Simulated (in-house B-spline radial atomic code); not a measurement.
# Au⁴⁶⁺: symmetry-violating constants of one valence electron

How strongly does Au⁴⁶⁺ (core [Ar] 3d10 4s2 4p1/2^2) respond to a weak charge, an electron EDM and a larger nucleus? Each constant is a sum over states, at Dirac-Hartree-Fock, with RPA, and on Brueckner orbitals.

Method: Dirac-Hartree-Fock, RPA and Brueckner orbitals, sums over states, B-spline basis. Code: an in-house B-spline radial atomic code, version 1.

**1. Starting point**

* element: gold (Z = 79)
* charge: +46
* closed core: [Ar] 3d10 4s2 4p1/2^2
* nucleus: mass number 197, rms radius 5.437 fm
* note: closed in jj coupling only

**2. The run**

The run's settings:

```ini
basis_form = 2
Z = 79
core_configuration = [Ar] 3d10 4s2 4p-2
rms_radius = 5.4371
mass_number = 197
speed_of_light = 137.035999084
box_radius = 1.489
lmax = 6
intervals = 54
virtual_cutoff = 12482.0
```

Started as:

```console
$ python run_mb.py task.json out
```

From the run's result record (rounded, not every field):

```text
{
  "status": "converged",
  "levels_used [hartree]": {
    "5s1/2": [-58.12663, -58.16783],
    "6s1/2": [-37.78657, -37.80662],
    "7s1/2": [-20.44619, -20.46688],
    "5p1/2": [-56.1416, -56.18289],
    "6p1/2": [-36.62557, -36.64651],
    "7p1/2": [-19.52835, -19.55061],
    "4p3/2": [-89.84977, -89.94338],
    "5p3/2": [-53.752, -53.79195],
    "6p3/2": [-35.10948, -35.13197],
    "4d3/2": [-83.46911, -83.56781],
    "5d3/2": [-50.70446, -50.74777],
    "6d3/2": [-33.33929, -33.36455],
    "4d5/2": [-82.02122, -82.17646],
    "5d5/2": [-50.17719, -50.22161],
    "6d5/2": [-32.98073, -33.00611]
  },
  "lowest_core_excitation [hartree]": 5.03559
}
```

Run time: 15 s. Hardware: 1 thread of Arm Neoverse V2, shared host; peak memory 0.21 GiB.

States that the finite box pushes up (7p1/2, 7s1/2) are left out of the tables; the next lower states can be squeezed a little too.

Valence levels (eV):

```
state       DHF  Brueckner   shift
5s1/2  -1581.71   -1582.83   -1.12
6s1/2  -1028.22   -1028.77  -0.546
5p1/2  -1527.69   -1528.81   -1.12
6p1/2  -996.632   -997.202  -0.570
4p3/2  -2444.94   -2447.48   -2.55
5p3/2  -1462.67   -1463.75   -1.09
6p3/2  -955.378   -955.990  -0.612
4d3/2  -2271.31   -2274.00   -2.69
5d3/2  -1379.74   -1380.92   -1.18
```

**3. Parity-violating amplitudes**

The record's fields for this part:

```text
{
  "pnc": [
    ["6s1/2", "5s1/2", 0.015929, 0.015371, 0.015395],
    ["4d3/2", "5s1/2", 0.03554, 0.036634, 0.03668],
    ["6p1/2", "5p1/2", 0.012577, 0.011991, 0.012032],
    ["4p3/2", "5p1/2", 0.024818, 0.024577, 0.024652],
    ["7s1/2", "5s1/2", 0.014714, 0.014496, 0.014541]
  ]
}
```

Size of E1 per unit weak charge (10⁻¹¹ e bohr):

```csv
pair of states,DHF,RPA,Brueckner + RPA
6s1/2 – 5s1/2,0.01593,0.01537,0.01540
4d3/2 – 5s1/2,0.03554,0.03663,0.03668
6p1/2 – 5p1/2,0.01258,0.01199,0.01203
4p3/2 – 5p1/2,0.02482,0.02458,0.02465
```

**4. Electron EDM and scalar-pseudoscalar coupling**

From the result record:

```text
{
  "edm": [
    ["5s1/2", 321.32, 308.93, 309.68, -1.8162, -1.7464, -1.7507],
    ["6s1/2", 494.81, 496.17, 497.42, -2.7984, -2.8063, -2.8134],
    ["5p1/2", -333.43, -321.88, -322.66, 1.8847, 1.8197, 1.8241],
    ["6p1/2", -502.38, -504.09, -505.37, 2.8413, 2.8513, 2.8585]
  ]
}
```

Enhancement factor of the electron EDM:

```
state     DHF     RPA  Brueckner + RPA
5s1/2   321.3   308.9            309.7
6s1/2   494.8   496.2            497.4
5p1/2  -333.4  -321.9           -322.7
6p1/2  -502.4  -504.1           -505.4
```

**5. Response to the nuclear radius**

From the result record:

```text
{
  "field_shift [state, GHz/fm^2 (three levels)]": [
    ["5s1/2", 1602.9, 1576.3, 1581.0],
    ["6s1/2", 987.78, 967.3, 969.15],
    ["5p1/2", 135.51, 44.806, 45.001],
    ["6p1/2", 86.08, 29.815, 29.917],
    ["4p3/2", 0.0090856, -197.96, -198.42],
    ["5p3/2", 0.0042247, -74.656, -74.888],
    ["4d3/2", 6.4553e-05, -180.93, -181.38],
    ["5d3/2", 3.3201e-05, -72.382, -72.579],
    ["4d5/2", -3.458e-07, -171.9, -172.35],
    ["5d5/2", -2.0538e-07, -68.584, -68.696]
  ]
}
```

Field-shift constants (GHz/fm²):

| state | DHF | RPA | Brueckner + RPA |
| --- | --- | --- | --- |
| 5s1/2 | 1603 | 1576 | 1581 |
| 6s1/2 | 987.8 | 967.3 | 969.1 |
| 5p1/2 | 135.5 | 44.81 | 45.00 |
| 6p1/2 | 86.08 | 29.82 | 29.92 |
| 4p3/2 | 0.009086 | -198.0 | -198.4 |
| 5p3/2 | 0.004225 | -74.66 | -74.89 |
| 4d3/2 | 6.455e-05 | -180.9 | -181.4 |
| 5d3/2 | 3.320e-05 | -72.38 | -72.58 |

**6. What came out**

```
                               quantity                   value
E1 (6s1/2 – 5s1/2) per unit weak charge  0.01540 × 10⁻¹¹ e bohr
                 EDM enhancement, 5s1/2                   309.7
 atomic EDM per C_SP and nucleon, 5s1/2     -1.751 × 10⁻²⁰ e cm
                     field shift, 5s1/2            1581 GHz/fm²
```

In words: The 6s1/2 – 5s1/2 amplitude changes by -3.5 % from DHF to RPA and by +0.16 % more on Brueckner orbitals. The EDM enhancement of 5s1/2 is 310, so in that state the EDM exceeds the electron's own. It is not the lowest valence state computed (4p3/2). These effects come from s and p1/2 electrons at the nucleus and grow steeply with Z. 4p3/2 has no density at the nucleus, so its DHF field shift is near zero; the RPA value, -198 GHz/fm², comes from the core's response and has the opposite sign to that of the s states. Breit, QED, the neutron skin and higher orders are left out.
